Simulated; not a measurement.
Run this with the program, Python API and show what comes out.

`c2h6sb.xyz`
```text
9

C    -0.74550    0.95370   -0.87630
Sb    1.26600    0.37000   -0.71630
C     0.75300   -1.00730    0.86340
H    -1.35180    0.13430   -1.14830
H    -0.88000    1.75750   -1.70320
H    -1.13250    1.44470    0.07550
H     0.08070   -1.75460    0.51280
H     1.74710   -1.51020    1.20280
H     0.35140   -0.43450    1.77260
```

The script, `scan_c2h6sb.py`:
```python
'''Stretching a bond of C2H6Sb, the rest held rigid.'''

import warnings

import dft as az
import numpy as np

warnings.simplefilter('ignore', az.DeckWarning)

geometry = az.Crystal.molecule_from_extxyz('c2h6sb.xyz')

symbols = [site.symbol for site in geometry.cartesian_sites]
start = np.array([site.position_ang for site in geometry.cartesian_sites])
axis = (start[0] - start[1]) / np.linalg.norm(start[0] - start[1])
moving = [0, 3, 4, 5]
lengths, energies = [1.79, 1.93, 2.1, 2.31, 2.63, 3.15, 3.78, 4.62], []
for length in lengths:
    xyz = start.copy()
    xyz[moving] += (length - np.linalg.norm(start[0] - start[1])) * axis
    point = az.Crystal.molecule()
    for symbol, xyz in zip(symbols, xyz):
        point = point.atom(symbol, xyz.tolist())
    setup = point.calculation()
    setup = setup.basis(gaussian='def2-SVP').functional('pbe')
    setup = setup.spin('collinear', total=1)
    report = setup.run().report
    energies.append(report['free_energy_ev'])
    print(f'r = {length:6.3f} A  E = {energies[-1]:.5f} eV  <S^2> = {abs(report["mean_field"]["state"]["spin_squared"]):.3f}')

print('energy above the lowest point (eV):', [round(e - min(energies), 3) for e in energies])
```

Running `python scan_c2h6sb.py` prints:
```text
r =  1.790 A  E = -8701.74396 eV  <S^2> = 0.752
r =  1.930 A  E = -8702.95297 eV  <S^2> = 0.752
r =  2.100 A  E = -8703.52076 eV  <S^2> = 0.753
r =  2.310 A  E = -8703.52325 eV  <S^2> = 0.753
r =  2.630 A  E = -8702.94795 eV  <S^2> = 0.755
r =  3.150 A  E = -8701.81154 eV  <S^2> = 0.808
r =  3.780 A  E = -8701.03989 eV  <S^2> = 1.427
r =  4.620 A  E = -8700.79894 eV  <S^2> = 1.706
energy above the lowest point (eV): [1.779, 0.57, 0.002, 0.0, 0.575, 1.712, 2.483, 2.724]
```

What to keep in mind:
- Total energies depend on the basis set; only differences at equal settings carry meaning.
- The rest of the molecule is held rigid at a force-field or estimated start geometry, and the basis set is modest; single-reference methods fail as a bond breaks.
- def2 sets replace the cores of elements past krypton by effective core potentials.
- The species is open-shell (spin multiplicity 2).
- The expectation value of S² is noticeably off S(S+1) in at least one run, so that state is spin-contaminated.
- Spin-orbit coupling of the heavy open-shell atom is left out.
- Wall time of the script: 34 s on 1 thread of Arm Neoverse V2, with other jobs on the host, peak memory 0.25 GiB.

(Lines on the test bed's own set-up are left out of the output.)
